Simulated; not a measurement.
# GeH6OSSi: single point in a Gaussian basis from a Python script

Aim: a single point in a Gaussian basis, for GeH6OSSi, run from a script.

All numbers are computed with an electronic-structure code, driven from Python. Level of theory: CCSD(T)/6-31G*.

## (1) The system

Bond lengths: O1–Ge2 1.764 Å, Ge2–Si3 2.296 Å, Si3–S4 2.188 Å, O1–H5 0.938 Å, Ge2–H6 1.555 Å, Ge2–H7 1.573 Å, Si3–H8 1.416 Å, Si3–H9 1.471 Å, S4–H10 1.485 Å. Angles: O1–Ge2–Si3 107.4°, O1–Ge2–H6 111.4°, O1–Ge2–H7 110.1°, Si3–Ge2–H6 109.5°, Si3–Ge2–H7 109.3°, H6–Ge2–H7 109.1°, Ge2–O1–H5 107.7°, Ge2–Si3–S4 109.9°, Ge2–Si3–H8 111.9°, Ge2–Si3–H9 109.2°, S4–Si3–H8 110.8°, S4–Si3–H9 104.6°, H8–Si3–H9 110.3°, Si3–S4–H10 89.5°.

The script reads geh6ossi.xyz:

```xyz
10

O    -1.81340    0.74570    0.69280
Ge   -0.46170    1.11810   -0.37800
Si    0.74360   -0.81510   -0.65970
S     1.52490   -1.49130    1.26910
H    -1.46170    0.56410    1.54300
H    -0.95680    1.62630   -1.76200
H     0.45960    2.21400    0.27420
H    -0.02630   -1.83290   -1.27430
H     1.94110   -0.52540   -1.46360
H     0.13390   -1.65470    1.76140
```

## (2) Script

geh6ossi.py

```python
import argparse
import warnings

import dft as az
import numpy as np

parser = argparse.ArgumentParser(description="Single point of GeH6OSSi in a Gaussian basis.")
parser.add_argument("--basis", default="6-31G*", help="basis")
parser.add_argument("--level", default="CCSD(T)", help="wavefunction method")
args = parser.parse_args()


def main() -> None:
    warnings.simplefilter("ignore", az.DeckWarning)

    molecule = az.Crystal.molecule_from_extxyz("geh6ossi.xyz")

    base = (
        molecule.calculation()
        .basis(gaussian=args.basis)
        .correlation(args.level)
        .forces()
    )
    print(base.to_yaml())
    outcome = base.run(threads=1)
    r = outcome.report

    for key in ("converged", "free_energy_ev", "reference_energy_ev", "n_frozen", "n_occupied", "n_virtual"):
        print(f"{key:22s} {r[key]}")

    parts = r["correlation"]
    for name in ("random_phase", "coupled_cluster", "perturbative"):
        if name in parts:
            print(f"{name:16s} {parts[name]['energy']['hartree']:12.7f} Ha")
    if "second_order" in parts:
        pair = parts["second_order"]
        print(f"MP2 same spin {pair['same_spin']['hartree']:.7f} Ha, opposite spin {pair['opposite_spin']['hartree']:.7f} Ha")

    state = r["mean_field"]["state"]
    print(f"mean field: {state['energy']['hartree']:.7f} Ha, <S^2> = {abs(state['spin_squared']):.4f}, stability: {state.get('stability', {}).get('kind')}")

    symbols = [site.symbol for site in molecule.cartesian_sites]
    forces = np.array(r["forces_ev_ang"])
    print("largest force", round(float(np.linalg.norm(forces, axis=1).max()), 4), "eV/A, rms", round(float(np.sqrt((forces ** 2).mean())), 4))

    charges = r["charge_distribution"]
    print("dipole moment", round(4.803205 * float(np.linalg.norm(charges["dipole_moment_e_ang"])), 3), "D")
    print("Mulliken:", [(s, round(q, 3)) for s, q in zip(symbols, charges["mulliken_charges_e"])])


if __name__ == "__main__":
    main()
```

## (3) The run

Launch:

```bash
$ python geh6ossi.py
```

Standard output:

```text
crystal:
  periodic: [false, false, false]
  atoms:
    - { symbol: O, position_ang: [-1.8134, 0.7457, 0.6928] }
    - { symbol: Ge, position_ang: [-0.4617, 1.1181, -0.378] }
    - { symbol: Si, position_ang: [0.7436, -0.8151, -0.6597] }
    - { symbol: S, position_ang: [1.5249, -1.4913, 1.2691] }
    - { symbol: H, position_ang: [-1.4617, 0.5641, 1.543] }
    - { symbol: H, position_ang: [-0.9568, 1.6263, -1.762] }
    - { symbol: H, position_ang: [0.4596, 2.214, 0.2742] }
    - { symbol: H, position_ang: [-0.0263, -1.8329, -1.2743] }
    - { symbol: H, position_ang: [1.9411, -0.5254, -1.4636] }
    - { symbol: H, position_ang: [0.1339, -1.6547, 1.7614] }
basis:
  gaussian:
    orbitals: "6-31G*"
correlation:
  method: ccsd_t
output:
  forces: true

converged              True
free_energy_ev         -77295.61774355976
reference_energy_ev    -77276.88879817566
n_frozen               20
n_occupied             [18, 18]
n_virtual              [62, 62]
coupled_cluster    -0.6723039 Ha
perturbative       -0.0159722 Ha
MP2 same spin -0.1723349 Ha, opposite spin -0.4630169 Ha
mean field: -2839.8732832 Ha, <S^2> = 0.0000, stability: minimum
largest force 2.5656 eV/A, rms 0.9892
dipole moment 0.514 D
Mulliken: [('O', -0.755), ('Ge', 0.308), ('Si', 0.35), ('S', -0.29), ('H', 0.437), ('H', 0.006), ('H', -0.007), ('H', -0.054), ('H', -0.074), ('H', 0.081)]
```

It took 35 s on 1 thread of Intel Xeon 6975P-C (Granite Rapids), shared host; peak memory 0.57 GiB.

Lines on the test bed's own set-up are left out of the output.

A comment line of the script is reworded here; the code is as run.

## (4) Size and end state of the run

From the engine's report, whether the script printed it or not:

```
                              item         value
                 SCF cycles in all            24
orbitals (without the frozen core)            80
                 total energy (eV)  -77295.61774
```

## (5) Outcome

| quantity | value |
| --- | --- |
| total energy | -77295.6177 eV |
| largest force | 2.566 eV/Å |
| dipole moment | 0.51 D |

In words: Forces reach 2.57 eV/Å, so the atoms aren't at rest. Caveats:
- The geometry is a force-field or estimated start, not a minimum of this method, and the basis set is short of its limit.
- Inner cores stay frozen; a filled d shell under the valence of the heavier atoms is correlated with it.
